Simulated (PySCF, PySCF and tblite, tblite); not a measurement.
# C₈H₁₆: conformers and averaged spectra, part 2 of 2

PySCF and tblite. Atoms count from 0. The steps go on from the part before.

## Step 9: Single-point energy, conformer 1: PBE0/def2-SVPD

Job settings and geometry (Å):

```
{"job": {"xc": "PBE0", "basis": "def2-SVPD", "kind": "sp"}, "charge": 0, "multiplicity": 1}
C      2.962710    -0.202360     0.549132
C      1.923883     0.507674    -0.305982
C      0.525952    -0.108425    -0.270233
C     -0.395970     0.556518    -1.293832
C     -1.801068    -0.034829    -1.286539
C     -2.420984     0.019264     0.105227
C     -1.518140    -0.651713     1.133921
C     -0.112300    -0.060063     1.119831
H      3.958174     0.250201     0.424307
H      3.045314    -1.266628     0.273026
H      2.717831    -0.157853     1.621576
H      1.851388     1.568257    -0.001113
H      2.268285     0.522880    -1.355016
H      0.621047    -1.175976    -0.554489
H      0.048249     0.478091    -2.300452
H     -0.453439     1.637784    -1.066092
H     -2.440555     0.490070    -2.014971
H     -1.751965    -1.087741    -1.619827
H     -3.418574    -0.449574     0.102515
H     -2.574642     1.075596     0.392527
H     -1.457138    -1.732671     0.911049
H     -1.955167    -0.569634     2.142535
H      0.521609    -0.585132     1.852108
H     -0.156237     0.996028     1.448349
```

What it wrote:

```text
coarse grid: 18608 points
cycle   1  E = -313.8051794977  dE =  5.978e-01  |g| = 4.456e-01  |ddm| = 7.684e+00
cycle   2  E = -313.7841711688  dE =  2.101e-02  |g| = 5.437e-01  |ddm| = 1.810e+00
cycle   3  E = -313.8637239382  dE = -7.955e-02  |g| = 4.583e-02  |ddm| = 9.407e-01
cycle   4  E = -313.8641114058  dE = -3.875e-04  |g| = 2.202e-02  |ddm| = 2.046e-01
cycle   5  E = -313.8642236243  dE = -1.122e-04  |g| = 5.980e-03  |ddm| = 5.814e-02
cycle   6  E = -313.8642325650  dE = -8.941e-06  |g| = 5.017e-04  |ddm| = 1.517e-02
final grid: 175616 points
cycle   7  E = -313.9144561748  dE = -8.666e-05  |g| = 9.809e-03  |ddm| = 3.036e-01
cycle   8  E = -313.9144431284  dE =  1.305e-05  |g| = 1.213e-02  |ddm| = 4.713e-02
cycle   9  E = -313.9144821448  dE = -3.902e-05  |g| = 7.732e-04  |ddm| = 2.174e-02
cycle  10  E = -313.9144822763  dE = -1.316e-07  |g| = 2.696e-04  |ddm| = 3.166e-03
cycle  11  E = -313.9144822935  dE = -1.718e-08  |g| = 6.964e-05  |ddm| = 6.728e-04
cycle  12  E = -313.9144822947  dE = -1.231e-09  |g| = 9.275e-06  |ddm| = 2.445e-04
cycle  13  E = -313.9144822948  dE = -2.012e-11  |g| = 3.157e-06  |ddm| = 2.494e-05
converged SCF energy = -313.9144822948
```

Wall time 35 s (1 thread of Arm Neoverse V2, shared host); peak memory 1.1 GiB.

In short: HOMO -8.19 eV, LUMO 0.81 eV; dipole 0.06 D.

## Step 10: Shieldings, conformer 2: PBE0/pcSseg-1

Job settings and geometry (Å):

```
{"job": {"xc": "PBE0", "basis": "pcSseg-1", "kind": "nmr", "pop": false}, "charge": 0, "multiplicity": 1}
C      2.586746     0.367858     0.871849
C      2.039401     0.022253    -0.506342
C      0.516646    -0.102931    -0.613957
C     -0.219461     1.204515    -0.314393
C     -1.726021     1.065032    -0.506694
C     -2.290785    -0.076116     0.332492
C     -1.562757    -1.385182     0.047131
C     -0.056806    -1.237636     0.237520
H      2.322287    -0.392670     1.622948
H      2.209375     1.336542     1.234394
H      3.685200     0.434651     0.850077
H      2.375808     0.786316    -1.229258
H      2.489191    -0.927786    -0.844366
H      0.298298    -0.355930    -1.669808
H      0.176866     2.012582    -0.952629
H     -0.018995     1.506290     0.729316
H     -2.233161     2.012164    -0.259680
H     -1.938374     0.868940    -1.573574
H     -3.372463    -0.188894     0.152278
H     -2.178802     0.173432     1.403686
H     -1.767723    -1.693367    -0.994294
H     -1.953006    -2.190737     0.690564
H      0.456619    -2.184126    -0.003666
H      0.150181    -1.035438     1.303961
```

What it wrote:

```text
coarse grid: 18608 points
cycle   1  E = -313.9591051392  dE =  6.776e-01  |g| = 4.641e-01  |ddm| = 4.130e+00
cycle   2  E = -313.9362518204  dE =  2.285e-02  |g| = 5.672e-01  |ddm| = 9.661e-01
cycle   3  E = -314.0206978934  dE = -8.445e-02  |g| = 4.590e-02  |ddm| = 5.561e-01
cycle   4  E = -314.0210782751  dE = -3.804e-04  |g| = 1.888e-02  |ddm| = 6.436e-02
cycle   5  E = -314.0211547858  dE = -7.651e-05  |g| = 6.367e-03  |ddm| = 2.136e-02
cycle   6  E = -314.0211645615  dE = -9.776e-06  |g| = 5.397e-04  |ddm| = 5.665e-03
final grid: 175616 points
cycle   7  E = -314.0738036489  dE = -7.213e-05  |g| = 1.006e-02  |ddm| = 4.122e-02
cycle   8  E = -314.0737903955  dE =  1.325e-05  |g| = 1.244e-02  |ddm| = 2.013e-02
cycle   9  E = -314.0738304344  dE = -4.004e-05  |g| = 7.710e-04  |ddm| = 1.144e-02
cycle  10  E = -314.0738305571  dE = -1.227e-07  |g| = 2.438e-04  |ddm| = 1.079e-03
cycle  11  E = -314.0738305704  dE = -1.335e-08  |g| = 6.794e-05  |ddm| = 2.426e-04
cycle  12  E = -314.0738305716  dE = -1.113e-09  |g| = 7.782e-06  |ddm| = 7.027e-05
cycle  13  E = -314.0738305716  dE = -1.546e-11  |g| = 2.401e-06  |ddm| = 1.225e-05
converged SCF energy = -314.0738305716

GIAO shielding tensors (ppm)
atom      isotropic    diamagn.    paramagn.     s11        s22        s33       span
  0 C      175.732     246.598     -70.866    169.849    172.901    184.447     14.599
  1 C      152.938     245.109     -92.171    139.811    148.769    170.234     30.423
  2 C      145.558     247.866    -102.308    136.543    139.888    160.242     23.699
  3 C      152.399     247.753     -95.355    143.979    155.417    157.800     13.822
  4 C      155.127     245.974     -90.847    151.826    155.255    158.299      6.474
  5 C      155.781     246.546     -90.765    151.292    156.446    159.605      8.313
  6 C      155.145     245.970     -90.825    151.884    155.261    158.290      6.406
  7 C      152.367     247.757     -95.389    143.944    155.374    157.784     13.840
  8 H       30.442      30.039       0.403     25.224     30.322     35.780     10.556
  9 H       30.447      30.038       0.409     25.236     30.310     35.796     10.560
 10 H       30.474      26.935       3.539     25.779     27.426     38.218     12.439
 11 H       29.910      30.555      -0.645     24.953     28.874     35.902     10.950
 12 H       29.912      30.562      -0.649     24.951     28.878     35.907     10.956
 13 H       30.163      33.748      -3.585     26.014     29.947     34.529      8.514
 14 H       30.032      31.789      -1.757     24.712     29.293     36.091     11.379
 15 H       30.141      32.459      -2.317     25.482     30.681     34.261      8.778
 16 H       29.606      29.093       0.513     24.563     27.498     36.756     12.192
 17 H       30.078      30.393      -0.315     26.209     28.071     35.954      9.745
 18 H       29.747      28.257       1.490     24.935     27.375     36.931     11.996
 19 H       30.253      30.006       0.248     26.933     27.866     35.961      9.028
 20 H       30.080      30.395      -0.316     26.209     28.074     35.957      9.748
 21 H       29.606      29.096       0.511     24.561     27.500     36.758     12.197
 22 H       30.030      31.792      -1.762     24.713     29.293     36.084     11.372
 23 H       30.136      32.461      -2.326     25.474     30.679     34.254      8.781
```

Run time: 42 s. Hardware: 1 thread of Arm Neoverse V2, shared host; peak memory 1.1 GiB.

Key values: HOMO -8.22 eV, LUMO 1.47 eV; dipole 0.04 D.

## Step 11: Single-point energy, conformer 2: PBE0/def2-SVPD

The job, as its differences from that of step 10:

```diff
@@ -1,2 +1,2 @@
-{"job": {"xc": "PBE0", "basis": "pcSseg-1", "kind": "nmr", "pop": false}, "charge": 0, "multiplicity": 1}
+{"job": {"xc": "PBE0", "basis": "def2-SVPD", "kind": "sp"}, "charge": 0, "multiplicity": 1}
 C      2.586746     0.367858     0.871849
```

What it wrote:

```text
coarse grid: 18608 points
cycle   1  E = -313.8020505317  dE =  5.991e-01  |g| = 4.477e-01  |ddm| = 7.487e+00
cycle   2  E = -313.7787963053  dE =  2.325e-02  |g| = 5.539e-01  |ddm| = 1.778e+00
cycle   3  E = -313.8609320635  dE = -8.214e-02  |g| = 4.715e-02  |ddm| = 8.503e-01
cycle   4  E = -313.8613607554  dE = -4.287e-04  |g| = 2.074e-02  |ddm| = 1.961e-01
cycle   5  E = -313.8614591075  dE = -9.835e-05  |g| = 6.259e-03  |ddm| = 5.364e-02
cycle   6  E = -313.8614688211  dE = -9.714e-06  |g| = 5.910e-04  |ddm| = 1.448e-02
final grid: 175616 points
cycle   7  E = -313.9128937483  dE = -9.052e-05  |g| = 9.563e-03  |ddm| = 2.488e-01
cycle   8  E = -313.9128824434  dE =  1.130e-05  |g| = 1.164e-02  |ddm| = 4.175e-02
cycle   9  E = -313.9129182715  dE = -3.583e-05  |g| = 8.850e-04  |ddm| = 1.836e-02
cycle  10  E = -313.9129184518  dE = -1.803e-07  |g| = 2.570e-04  |ddm| = 3.553e-03
cycle  11  E = -313.9129184667  dE = -1.484e-08  |g| = 8.561e-05  |ddm| = 6.739e-04
cycle  12  E = -313.9129184685  dE = -1.828e-09  |g| = 9.638e-06  |ddm| = 2.447e-04
cycle  13  E = -313.9129184685  dE = -2.319e-11  |g| = 2.895e-06  |ddm| = 3.515e-05
converged SCF energy = -313.9129184685
```

It took 34 s on 1 thread of Arm Neoverse V2, shared host; peak memory 1.1 GiB.

This run: HOMO -8.20 eV, LUMO 0.79 eV; dipole 0.09 D.

## Step 12: Shieldings, conformer 3: PBE0/pcSseg-1

Job settings and geometry (Å):

```
{"job": {"xc": "PBE0", "basis": "pcSseg-1", "kind": "nmr", "pop": false}, "charge": 0, "multiplicity": 1}
C     -2.702672    -0.699545     0.192374
C     -1.485141    -0.071039     0.852132
C     -0.586670     0.728255    -0.098476
C      0.026709    -0.116536    -1.223227
C      1.105037    -1.072623    -0.721305
C      2.198920    -0.324271     0.034143
C      1.619584     0.520303     1.164725
C      0.530788     1.461244     0.654625
H     -3.352958    -1.186125     0.935229
H     -2.423557    -1.466493    -0.546531
H     -3.307379     0.058255    -0.332338
H     -1.819624     0.611207     1.653366
H     -0.900747    -0.855772     1.362184
H     -1.230138     1.493629    -0.569993
H      0.478874     0.568285    -1.962828
H     -0.757332    -0.668998    -1.765344
H      0.654545    -1.831913    -0.057371
H      1.537662    -1.630115    -1.568155
H      2.732868     0.337772    -0.672228
H      2.951044    -1.029003     0.425020
H      2.417353     1.100371     1.656857
H      1.205963    -0.145387     1.942705
H      0.992239     2.196677    -0.028649
H      0.102898     2.041584     1.489457
```

What it wrote:

```text
coarse grid: 18608 points
cycle   1  E = -313.9587792828  dE =  6.749e-01  |g| = 4.649e-01  |ddm| = 4.123e+00
cycle   2  E = -313.9337798010  dE =  2.500e-02  |g| = 5.757e-01  |ddm| = 9.758e-01
cycle   3  E = -314.0203809473  dE = -8.660e-02  |g| = 4.894e-02  |ddm| = 5.679e-01
cycle   4  E = -314.0208129650  dE = -4.320e-04  |g| = 1.949e-02  |ddm| = 6.611e-02
cycle   5  E = -314.0208944715  dE = -8.151e-05  |g| = 6.351e-03  |ddm| = 2.121e-02
cycle   6  E = -314.0209042248  dE = -9.753e-06  |g| = 6.550e-04  |ddm| = 5.580e-03
final grid: 175616 points
cycle   7  E = -314.0723052019  dE = -6.633e-05  |g| = 9.994e-03  |ddm| = 3.822e-02
cycle   8  E = -314.0722904714  dE =  1.473e-05  |g| = 1.263e-02  |ddm| = 2.008e-02
cycle   9  E = -314.0723314689  dE = -4.100e-05  |g| = 7.668e-04  |ddm| = 1.166e-02
cycle  10  E = -314.0723315884  dE = -1.195e-07  |g| = 2.471e-04  |ddm| = 1.037e-03
cycle  11  E = -314.0723316023  dE = -1.392e-08  |g| = 6.244e-05  |ddm| = 2.344e-04
cycle  12  E = -314.0723316033  dE = -9.321e-10  |g| = 1.090e-05  |ddm| = 6.853e-05
converged SCF energy = -314.0723316033

GIAO shielding tensors (ppm)
atom      isotropic    diamagn.    paramagn.     s11        s22        s33       span
  0 C      170.534     245.124     -74.590    157.794    168.430    185.377     27.582
  1 C      159.049     247.670     -88.621    139.508    165.224    172.413     32.905
  2 C      148.079     246.811     -98.732    135.659    151.260    157.317     21.659
  3 C      156.438     247.141     -90.703    147.022    158.572    163.720     16.698
  4 C      162.357     246.684     -84.327    154.306    161.065    171.699     17.393
  5 C      155.109     246.295     -91.186    151.283    156.444    157.601      6.318
  6 C      160.889     246.577     -85.688    153.629    160.517    168.521     14.892
  7 C      148.984     246.388     -97.405    138.070    149.329    159.551     21.481
  8 H       30.153      27.204       2.950     25.409     27.272     37.778     12.369
  9 H       30.209      29.913       0.296     25.073     30.150     35.403     10.329
 10 H       30.636      28.780       1.856     26.353     28.230     37.327     10.974
 11 H       30.306      31.475      -1.169     24.453     30.404     36.061     11.608
 12 H       29.571      32.133      -2.563     24.906     30.856     32.951      8.045
 13 H       30.033      33.290      -3.257     26.184     28.052     35.863      9.680
 14 H       30.081      31.803      -1.723     26.133     27.981     36.128      9.994
 15 H       29.585      32.107      -2.521     24.715     29.052     34.988     10.272
 16 H       29.928      31.222      -1.294     26.001     29.258     34.526      8.525
 17 H       30.043      29.617       0.426     24.824     27.819     37.486     12.662
 18 H       30.124      29.789       0.335     26.200     28.044     36.129      9.929
 19 H       29.710      28.665       1.045     24.985     27.321     36.824     11.840
 20 H       29.994      28.858       1.136     24.890     27.632     37.460     12.570
 21 H       29.860      30.710      -0.850     26.122     28.930     34.527      8.405
 22 H       29.759      31.179      -1.420     25.870     27.767     35.639      9.769
 23 H       29.908      31.066      -1.158     25.560     28.272     35.893     10.332
```

It took 40 s on 1 thread of Arm Neoverse V2, shared host; peak memory 1.1 GiB.

Key values: HOMO -8.21 eV, LUMO 1.33 eV; dipole 0.02 D.

## Step 13: Single-point energy, conformer 3: PBE0/def2-SVPD

The job, as its differences from that of step 12:

```diff
@@ -1,2 +1,2 @@
-{"job": {"xc": "PBE0", "basis": "pcSseg-1", "kind": "nmr", "pop": false}, "charge": 0, "multiplicity": 1}
+{"job": {"xc": "PBE0", "basis": "def2-SVPD", "kind": "sp"}, "charge": 0, "multiplicity": 1}
 C     -2.702672    -0.699545     0.192374
```

What it wrote:

```text
coarse grid: 18608 points
cycle   1  E = -313.8014963348  dE =  5.960e-01  |g| = 4.489e-01  |ddm| = 7.367e+00
cycle   2  E = -313.7759147551  dE =  2.558e-02  |g| = 5.634e-01  |ddm| = 1.711e+00
cycle   3  E = -313.8604431624  dE = -8.453e-02  |g| = 5.039e-02  |ddm| = 8.597e-01
cycle   4  E = -313.8609320346  dE = -4.889e-04  |g| = 2.148e-02  |ddm| = 2.091e-01
cycle   5  E = -313.8610372064  dE = -1.052e-04  |g| = 6.274e-03  |ddm| = 5.428e-02
cycle   6  E = -313.8610470233  dE = -9.817e-06  |g| = 7.008e-04  |ddm| = 1.513e-02
final grid: 175616 points
cycle   7  E = -313.9112735065  dE = -8.461e-05  |g| = 9.528e-03  |ddm| = 2.738e-01
cycle   8  E = -313.9112606778  dE =  1.283e-05  |g| = 1.186e-02  |ddm| = 3.862e-02
cycle   9  E = -313.9112976789  dE = -3.700e-05  |g| = 8.870e-04  |ddm| = 1.873e-02
cycle  10  E = -313.9112978557  dE = -1.769e-07  |g| = 2.686e-04  |ddm| = 3.605e-03
cycle  11  E = -313.9112978723  dE = -1.658e-08  |g| = 7.989e-05  |ddm| = 6.853e-04
cycle  12  E = -313.9112978739  dE = -1.589e-09  |g| = 1.306e-05  |ddm| = 2.424e-04
cycle  13  E = -313.9112978739  dE = -4.582e-11  |g| = 2.923e-06  |ddm| = 4.010e-05
converged SCF energy = -313.9112978739
```

It took 35 s on 1 thread of Arm Neoverse V2, shared host; peak memory 1.1 GiB.

In short: HOMO -8.19 eV, LUMO 0.70 eV; dipole 0.04 D.

## Step 14: Averages: properties at PBE0/pcSseg-1

Job settings and geometry (Å):

```
{"job": {"study": "conf", "smiles": "CCC1CCCCC1", "search": {"seed": 6015, "n_embed": 90, "ff_keep": 18, "window": 4.0, "nmax": 5, "temps": [150, 200, 250, 298.15, 400], "t_ref": 298.15, "order": 0.0005, "geom": true}, "level": {"nmr": {"xc": "PBE0", "basis": "pcSseg-1"}, "sp": {"xc": "PBE0", "basis": "def2-SVPD"}}, "kind": "conf"}, "charge": 0, "multiplicity": 1}
C      2.962710    -0.202360     0.549132
C      1.923883     0.507674    -0.305982
C      0.525952    -0.108425    -0.270233
C     -0.395970     0.556518    -1.293832
C     -1.801068    -0.034829    -1.286539
C     -2.420984     0.019264     0.105227
C     -1.518140    -0.651713     1.133921
C     -0.112300    -0.060063     1.119831
H      3.958174     0.250201     0.424307
H      3.045314    -1.266628     0.273026
H      2.717831    -0.157853     1.621576
H      1.851388     1.568257    -0.001113
H      2.268285     0.522880    -1.355016
H      0.621047    -1.175976    -0.554489
H      0.048249     0.478091    -2.300452
H     -0.453439     1.637784    -1.066092
H     -2.440555     0.490070    -2.014971
H     -1.751965    -1.087741    -1.619827
H     -3.418574    -0.449574     0.102515
H     -2.574642     1.075596     0.392527
H     -1.457138    -1.732671     0.911049
H     -1.955167    -0.569634     2.142535
H      0.521609    -0.585132     1.852108
H     -0.156237     0.996028     1.448349
```

What it wrote:

```text
conformer  sym    E(xTB)   E(DFT)   G(298.15 K)  weight  dipole/D
    1     C1      0.000    0.000    0.000   0.8726    0.056
    2     Cs      0.613    0.784    1.369   0.0866    0.086
    3     C1      1.261    1.559    1.814   0.0408    0.038

mean shielding (ppm) by class
class atoms           150 K      200 K      250 K   298.15 K      400 K
  0 C  0            171.014    171.122    171.224    171.307    171.434
  1 C  1            151.083    151.194    151.347    151.511    151.852
  2 C  2            143.661    143.743    143.848    143.956    144.172
  3 C  3,7          149.375    149.475     149.59    149.702    149.913
  4 C  4,6          155.573    155.614    155.687    155.776    155.979
  5 C  5            155.436    155.441    155.445    155.446    155.445
  6 H  8,9,10        30.315     30.319     30.322     30.325      30.33
  7 H  11,12         30.219      30.21     30.199     30.188     30.169
  8 H  13            30.529     30.516       30.5     30.485     30.456
  9 H  14,22         29.664     29.675     29.687     29.698     29.719
 10 H  15,23         30.622     30.603      30.58     30.556      30.51
 11 H  16,21         29.648     29.649     29.651     29.654     29.662
 12 H  17,20           30.1     30.099     30.098     30.096     30.092
 13 H  18            29.725     29.729     29.735     29.742     29.757
 14 H  19            30.197     30.194     30.189     30.182     30.166
```

The search (ETKDG and KDG, MMFF94s, GFN2-xTB) embedded 90 structures, kept 8 distinct ones after the force field and 6 after xTB; 3 were carried on (window 4.0 kcal/mol at the search's own energies). Energies: PBE0/def2-SVPD with D3(BJ).

The conformers at 298 K:

| no. | group | mirror pair | ΔE xTB | ΔE DFT | ΔG | weight (%) | μ (D) | C0–C1–C2–C3 (°) | A, B, C (GHz) |
| --- | --- | --- | --- | --- | --- | --- | --- | --- | --- |
| 1 | C1 | yes | 0.00 | 0.00 | 0.00 | 87.3 | 0.06 | -173 | 3.84, 1.30, 1.05 |
| 2 | Cs | no | 0.61 | 0.78 | 1.37 | 8.7 | 0.09 | 63 | 3.54, 1.37, 1.16 |
| 3 | C1 | yes | 1.26 | 1.56 | 1.81 | 4.1 | 0.04 | -62 | 3.19, 1.50, 1.26 |

Energies in kcal/mol. ΔG holds xTB vibrations and rotation, symmetry numbers and mirror pairs.

Weights (%) by temperature:

| no. | 150 K | 200 K | 250 K | 298 K | 400 K |
| --- | --- | --- | --- | --- | --- |
| 1 | 97.4 | 94.3 | 90.7 | 87.3 | 80.8 |
| 2 | 2.3 | 4.6 | 6.8 | 8.7 | 11.6 |
| 3 | 0.3 | 1.1 | 2.5 | 4.1 | 7.6 |

How the weights hang on the way they are made:

| scheme | 1 | 2 | 3 | mean μ (D) |
| --- | --- | --- | --- | --- |
| DFT free energy | 87 | 9 | 4 | 0.06 |
| DFT energy, symmetry counted | 83 | 11 | 6 | 0.06 |
| DFT energy alone | 75 | 20 | 5 | 0.06 |
| xTB energy, symmetry counted | 77 | 14 | 9 | 0.06 |
| xTB free energy | 83 | 11 | 6 | 0.06 |
| lowest conformer only | 100 | 0 | 0 | 0.06 |
| equal weights | 33 | 33 | 33 | 0.06 |
| conformers found from three starts alone | 100 | 0 | 0 | 0.06 |

Shifts against references run at the same level (¹³C TMS 184.4, ¹H TMS 31.27 ppm of shielding), by class of atoms, at 298 K:

| atoms | environment | no. 1 | no. 2 | no. 3 | average |
| --- | --- | --- | --- | --- | --- |
| C2 | sp3 CH in a ring | 40.8 | 38.8 | 36.3 | 40.5 |
| C3, C7 | sp3 CH2 in a ring | 35.1 | 32.0 | 31.7 | 34.7 |
| C1 | sp3 CH2 | 33.4 | 31.5 | 25.4 | 32.9 |
| C5 | sp3 CH2 in a ring | 29.0 | 28.6 | 29.3 | 29.0 |
| C4, C6 | sp3 CH2 in a ring | 28.8 | 29.3 | 22.8 | 28.6 |
| C0 | methyl carbon | 13.5 | 8.7 | 13.9 | 13.1 |
| H16, H21 | hydrogen on an sp3 CH2 in a ring | 1.62 | 1.66 | 1.37 | 1.61 |
| H14, H22 | hydrogen on an sp3 CH2 in a ring | 1.61 | 1.24 | 1.35 | 1.57 |
| H18 | hydrogen on an sp3 CH2 in a ring | 1.54 | 1.52 | 1.14 | 1.52 |
| H17, H20 | hydrogen on an sp3 CH2 in a ring | 1.17 | 1.19 | 1.25 | 1.17 |
| H19 | hydrogen on an sp3 CH2 in a ring | 1.07 | 1.01 | 1.56 | 1.09 |
| H11, H12 | hydrogen on an sp3 CH2 | 1.04 | 1.36 | 1.33 | 1.08 |
| H8, H9, H10 | hydrogen on a methyl carbon | 0.95 | 0.81 | 0.93 | 0.94 |
| H13 | hydrogen on an sp3 CH in a ring | 0.73 | 1.10 | 1.23 | 0.78 |
| H15, H23 | hydrogen on an sp3 CH2 in a ring | 0.63 | 1.13 | 1.52 | 0.71 |

Effective distances for nuclear Overhauser effects, ⟨r⁻⁶⟩^(−1/6) as a mean over all pairs of two classes, so longer than the nearest pair where a class holds remote atoms (Å): H18···H19 1.77; H14···H15 1.98; H16···H17 1.98; H13···H14 2.47; H16···H19 2.48; H17···H18 2.48; H16···H18 2.53; H13···H17 2.62.

## Step 15: Summary of results

The summary covers parts 1 to 2.

| quantity | value |
| --- | --- |
| conformers | 3; the first in weight is no. 1 (C1), 87 % at 298 K |
| root-mean-square dipole | 0.06 D |
| averaged ¹³C shifts (PBE0/pcSseg-1) | 40.5, 34.7, 32.9, 29.0, 28.6, 13.1 ppm |
| averaged ¹H shifts (PBE0/pcSseg-1) | 1.61, 1.57, 1.52, 1.17, 1.09, 1.08, 0.94, 0.78, 0.71 ppm |

What this shows: Conformer 1 leads with 87 % at 298 K, and its share goes from 97 % at 150 K to 81 % at 400 K. Among conformers over 5 %, H15, H23 differ by 0.50 ppm, while the average moves by 0.11 ppm from 150 to 400 K.
